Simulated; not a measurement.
# OSi: interaction energy of a dimer with the counterpoise correction, by script

How strongly do two molecules of OSi bind, and how much of that is basis error? Wanted for OSi: the interaction energy of a dimer with the counterpoise correction.

Program: an electronic-structure code, driven from Python. Level of theory: B3LYP/cc-pVDZ. These are calculated values, not measurements.

## (1) Starting point

Bond lengths: Si1–O2 1.715 Å.

No structure file is read: the coordinates are typed or built in the script.

## (2) The script

Contents of dimer_osi.py:

```python
# -*- coding: utf-8 -*-
"""Interaction energy of two OSi molecules, with the counterpoise correction."""

import dft as az

FIRST = [
    ("Si", (0.0, 0.0, -0.8575)),
    ("O", (0.0, 0.0, 0.8575)),
]
SECOND = [
    ("Si", (-0.1206, 3.5576, -3.1)),
    ("O", (1.4402, 3.2332, -2.4676)),
]

def energy(atoms, ghosts=()):
    molecule = az.Crystal.molecule()
    for symbol, xyz in atoms:
        molecule = molecule.atom(symbol, xyz)
    calc = (
        molecule.calculation()
        .basis(gaussian="cc-pVDZ")
        .functional("b3lyp")
    )
    deck = calc.input()
    if ghosts:
        deck = deck.set(az.key.basis.gaussian.ghost_atoms, [{"symbol": s, "position_ang": list(xyz)} for s, xyz in ghosts])
    return az.Session.from_dict(deck).plan().execute().report["free_energy_ev"]


def main():
    # monomers in their own basis and in the basis of the dimer
    both = energy(FIRST + SECOND)
    alone = energy(FIRST) + energy(SECOND)
    ghosted = energy(FIRST, SECOND) + energy(SECOND, FIRST)
    print(f"dimer {both:.6f} eV")
    print(f"interaction, uncorrected   {96.485332 * (both - alone):8.3f} kJ/mol")
    print(f"interaction, counterpoise  {96.485332 * (both - ghosted):8.3f} kJ/mol")
    print(f"basis-set superposition    {96.485332 * (alone - ghosted):8.3f} kJ/mol")


if __name__ == "__main__":
    main()
```

## (3) The input behind the calls

The engine receives this input (first run):

```yaml
crystal:
  periodic: [false, false, false]
  atoms:
    - { symbol: Si, position_ang: [0.0, 0.0, -0.8575] }
    - { symbol: O, position_ang: [0.0, 0.0, 0.8575] }
    - { symbol: Si, position_ang: [-0.1206, 3.5576, -3.1] }
    - { symbol: O, position_ang: [1.4402, 3.2332, -2.4676] }
basis:
  gaussian:
    orbitals: cc-pVDZ
hamiltonian:
  xc: b3lyp
```

## (4) Running it

The run is started by

```
python dimer_osi.py
```

The program printed:

```text
dimer -19848.682565 eV
interaction, uncorrected     -3.236 kJ/mol
interaction, counterpoise    -0.822 kJ/mol
basis-set superposition       2.414 kJ/mol
```

Wall time 7.3 s (1 thread of Arm Neoverse N1, shared host); peak memory 0.17 GiB.

## (5) Inputs of later runs

The engine's inputs for some of the other runs:

Run 2, against run 1:

```diff
@@ -6,2 +5,0 @@
-    - { symbol: Si, position_ang: [-0.1206, 3.5576, -3.1] }
-    - { symbol: O, position_ang: [1.4402, 3.2332, -2.4676] }
```

Run 4, against run 1:

```diff
@@ -6,2 +5,0 @@
-    - { symbol: Si, position_ang: [-0.1206, 3.5576, -3.1] }
-    - { symbol: O, position_ang: [1.4402, 3.2332, -2.4676] }
@@ -10,0 +9,3 @@
+    ghost_atoms:
+      - { symbol: Si, position_ang: [-0.1206, 3.5576, -3.1] }
+      - { symbol: O, position_ang: [1.4402, 3.2332, -2.4676] }
```

Run 5, against run 1:

```diff
@@ -4,2 +3,0 @@
-    - { symbol: Si, position_ang: [0.0, 0.0, -0.8575] }
-    - { symbol: O, position_ang: [0.0, 0.0, 0.8575] }
@@ -10,0 +9,3 @@
+    ghost_atoms:
+      - { symbol: Si, position_ang: [0.0, 0.0, -0.8575] }
+      - { symbol: O, position_ang: [0.0, 0.0, 0.8575] }
```

## (6) The engine's runs

The 5 runs, in the order started:

```
run  system  ghost atoms  energy (eV)  SCF cycles  CPU time (s)
  1   O2Si2      not set  -19848.6826          19           2.3
  2     OSi      not set   -9924.3245          17          0.58
  3     OSi      not set   -9924.3245          17          0.59
  4     OSi  a list of 2   -9924.3310          14           1.4
  5     OSi  a list of 2   -9924.3430          15           1.6
```

Totals carry meaning only in balanced differences at one level of theory.

## (7) Outcome

| quantity | value |
| --- | --- |
| interaction energy, uncorrected | -3.236 kJ/mol |
| interaction energy, counterpoise | -0.822 kJ/mol |
| runs compared | 5 |

The counterpoise correction takes away 75 % of the apparent binding. Uncorrected it is -3.236 kJ/mol, with the counterpoise correction -0.822 kJ/mol; the difference, 2.41 kJ/mol, is the superposition error. What to keep in mind:
- The dimer is a generated trial pose of unrelaxed monomers, not a minimum, so the figure is no binding energy, and the basis set is small.
- b3lyp holds the VWN-RPA fit, as in Gaussian; the form of ORCA and Turbomole is b3lyp5.
- This level lacks the dispersion part of the attraction (electrostatics and induction are there), which can decide the sign where the interaction is weak.
- The spin state was assumed, and another may lie lower.
